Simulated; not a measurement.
# CH₈GeO (built from SMILES O.[CH3][GeH3]): search for a transition state

Is there a first-order saddle for this four-centre ligand exchange, which should form Ge1–O7, H2–H6 and break Ge1–H2, H6–O7, and which two structures does it connect?

Method: PBE0-D4, def2-SVP first, then def2-TZVP; program: unnamed code, Gaussian basis.

152 further runs of the same task are left out: 152 set aside as unsound or not needed.

### Step 1. The system as given

The guess: 11 atoms, charge 0, spin multiplicity 1.

Atoms are counted from 1 here; the program's logs count them from 0.

Bond lengths: Ge1–H3 1.514 Å, Ge1–H4 1.533 Å, Ge1–C5 1.978 Å, Ge1–O7 2.031 Å, C5–H8 1.086 Å, C5–H9 1.084 Å, C5–H10 1.086 Å, H6–O7 1.164 Å, O7–H11 0.968 Å. Angles: H3–Ge1–H4 102.4°, H3–Ge1–C5 121.3°, H3–Ge1–O7 117.1°, H4–Ge1–C5 106.4°, H4–Ge1–O7 88.2°, C5–Ge1–O7 113.9°, Ge1–C5–H8 110.6°, Ge1–C5–H9 111.1°, Ge1–C5–H10 109.5°, H8–C5–H9 109.0°, H8–C5–H10 108.3°, H9–C5–H10 108.2°, Ge1–O7–H6 82.2°, Ge1–O7–H11 140.2°, H6–O7–H11 137.6°.

Geometry (Å):

```
Ge   -0.45300   -0.28460   -0.49340
H     1.42690    0.16700   -0.99400
H    -0.48530   -1.16590   -1.72450
H    -1.92800    0.09510   -0.32110
C     0.15040   -0.98540    1.25470
H     1.02240    1.27160   -0.98180
O    -0.04580    1.68560   -0.77480
H    -0.64530   -1.54430    1.73720
H     1.01540   -1.62930    1.13970
H     0.42670   -0.15770    1.90130
H    -0.48440    2.54790   -0.74320
```

Distances that are to change: Ge1–O7 2.03 Å, H2–H6 1.18 Å, Ge1–H2 2.00 Å, H6–O7 1.16 Å.

### Step 2. Constrained relaxation of the guess

Contents of hold/in.yaml:

```yaml
crystal:
  periodic: [false, false, false]
  atoms:
    - {symbol: Ge, position_ang: [-0.453000, -0.284600, -0.493400]}
    - {symbol: H, position_ang: [1.426900, 0.167000, -0.994000]}
    - {symbol: H, position_ang: [-0.485300, -1.165900, -1.724500]}
    - {symbol: H, position_ang: [-1.928000, 0.095100, -0.321100]}
    - {symbol: C, position_ang: [0.150400, -0.985400, 1.254700]}
    - {symbol: H, position_ang: [1.022400, 1.271600, -0.981800]}
    - {symbol: O, position_ang: [-0.045800, 1.685600, -0.774800]}
    - {symbol: H, position_ang: [-0.645300, -1.544300, 1.737200]}
    - {symbol: H, position_ang: [1.015400, -1.629300, 1.139700]}
    - {symbol: H, position_ang: [0.426700, -0.157700, 1.901300]}
    - {symbol: H, position_ang: [-0.484400, 2.547900, -0.743200]}
basis:
  gaussian: {orbitals: def2-SVP}
hamiltonian: {xc: pbe0, dispersion: d4}
relax: {f_tol: 0.04, max_steps: 150, escape_saddle: false, constraints: [{distance: [0, 6]}, {distance: [1, 5]}, {distance: [0, 1]}, {distance: [5, 6]}]}
```

On the command line:

```console
dft run in.yaml --threads 4 --pin off --events-out ev --progress --plain --max-ram 9574MiB
```

Further steps of the session: Force constants to start from; Saddle search in the small basis; Saddle search in triple zeta; Vibrations at the point found; Relaxing after a step of 0.30 Å one way along the mode; Relaxing after a step of 0.30 Å the other way along the mode.

**Question.** What will these runs give? Wanted: imaginary mode; barrier from the start side; barrier from the end side; energy of the step; pairs that change; zero-point energy at the saddle.

As calculated:

| quantity | value |
| --- | --- |
| imaginary mode | 1264i cm⁻¹ |
| barrier from the start side | 186.2 kJ/mol |
| barrier from the end side | 186.4 kJ/mol |
| energy of the step | -0.2 kJ/mol |
| pairs that change | Ge1–O7 formed, H2–H6 formed, Ge1–H2 broken, H6–O7 broken |
| zero-point energy at the saddle | 2.161 eV |

One imaginary mode, 1264i cm⁻¹, makes this a first-order saddle. It joins the planned start and end. At PBE0-D4/def2-TZVP the electronic barrier is 186.2 kJ/mol, about 75 kT at 298 K, and the step runs 0.2 kJ/mol downhill. With so stiff a mode tunnelling counts: Wigner's rough correction is a factor of 2.6 at 298 K. A step off the saddle overshot and began above it in energy, so the link to its end is likely but not proven. The ends are the nearest minima, not always the lowest complexes.

Cost: 160 of the runs behind this (inputs of 2 to 11 atoms) took 0.05 to 74 s of wall time each (median 1.4 s), on 4 threads of Arm Neoverse V2. Among them: PBE0-D4/def2-SVP (5 runs, 11 atoms), 0.6 to 49 s each; PBE0-D4/def2-TZVPP (7 runs, 2 to 11 atoms), 0.1 to 1.7 s each; PBE0-D4/def2-TZVP relaxation (4 runs, 2 to 9 atoms), 0.15 to 4.9 s each; PBE0-D4/def2-TZVP vibrational analysis (7 runs, 2 to 11 atoms), 0.2 to 72 s each; PBE0-D4/def2-TZVP (2 runs, 11 atoms), 28 to 67 s each. This isn't a like-for-like benchmark. The hosts were shared, so the times are rough. The program was a development build.
